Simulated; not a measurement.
# TiW: from a guess to a relaxed structure

Where does this trial cell of TiW go when cell and atoms are let free?

Method: DFT PBE, scalar-relativistic, plane waves, PAW.

## Step 1: The structure to begin with

The structure is cubic, space group F-43m (No. 216). The conventional cell has a = 5.172 Å, b = 5.172 Å, c = 5.172 Å, α = 90.00°, β = 90.00°, γ = 90.00°. Around Ti (site symmetry -43m) lie 4 W at 2.24 Å. W (site symmetry -43m) is surrounded by 4 Ti at 2.24 Å.

Coordinates:

```
Ti W
1.0
     0.00000    2.58622    2.58622
     2.58622    0.00000    2.58622
     2.58622    2.58622    0.00000
Ti W
1 1
Direct
  0.50000 0.50000 0.50000
  0.25000 0.25000 0.25000
```

A structure generator made this guess: random cell by space group and Wyckoff sites (F-43m, No. 216). The dimensions are guesses.

## Step 2: Probe: one point on a coarse mesh

input.yaml reads:

```yaml
crystal:
  lattice:
    - [0.0, 2.58622349, 2.58622349]
    - [2.58622349, 0.0, 2.58622349]
    - [2.58622349, 2.58622349, 0.0]
  atoms:
    - { symbol: Ti, position: [0.5, 0.5, 0.5] }
    - { symbol: W, position: [0.25, 0.25, 0.25] }
basis:
  ecutwfc: 420
kpoints:
  mp_grid: { grid: [6, 6, 6] }
hamiltonian:
  xc: pbe
scf:
  occupations: { method: gaussian, width: 0.1 }
  lower_state_search: "off"
output:
  forces: true
  stress: true
  eigenvalues: true
```

Command:

```console
$ dft run input.yaml --threads 1 --pin off --max-ram 2560MiB --backend cpu --events-out ev --progress --plain --runs-dir out
```

The program printed, shortened:

```text
[...]
SCF converged after 7 iterations
Free energy (F): -12877.535545 eV
[...]
E sigma→0 (E₀):  -12877.527565 eV
Entropy (-TS):   -0.015961 eV (-7.981 meV/atom)
Fermi energy:    16.098171 eV
[...]
--- Forces (eV/Å), atoms counted from 1 ---
  atom   1  Ti     0.00000000    -0.00000000    -0.00000000
  atom   2  W     -0.00000000     0.00000000     0.00000000
[...]
--- Stress (GPa, compression-positive) ---
       41.414282       0.000000       0.000000
        0.000000      41.414282       0.000000
        0.000000       0.000000      41.414282
  P = ⅓ Tr σ = 41.4143 GPa (414.143 kbar)
--- Band table (eV; the first three rows and the last of 16) ---
  k-point 0: bands = ["-56.8066", "-39.3168", "-21.4196", "-21.4196", "-21.4196", "-15.7204", "-15.7204", "-15.7204", "9.8765", "14.0629", "14.0629", "15.3920", "15.3920", "15.3920", "18.6521", "18.6521", "18.6521"]
[...]
```

It took 1.1 s on 1 thread of Intel Xeon at 2.70GHz, shared host; peak memory 0.32 GiB.

From the probe: pressure 41.4 GPa, largest force 0.00 eV/Å, gap on this mesh none (metal). A guess like this is first relaxed loosely on the coarse mesh.

[end of part 1 of 3]
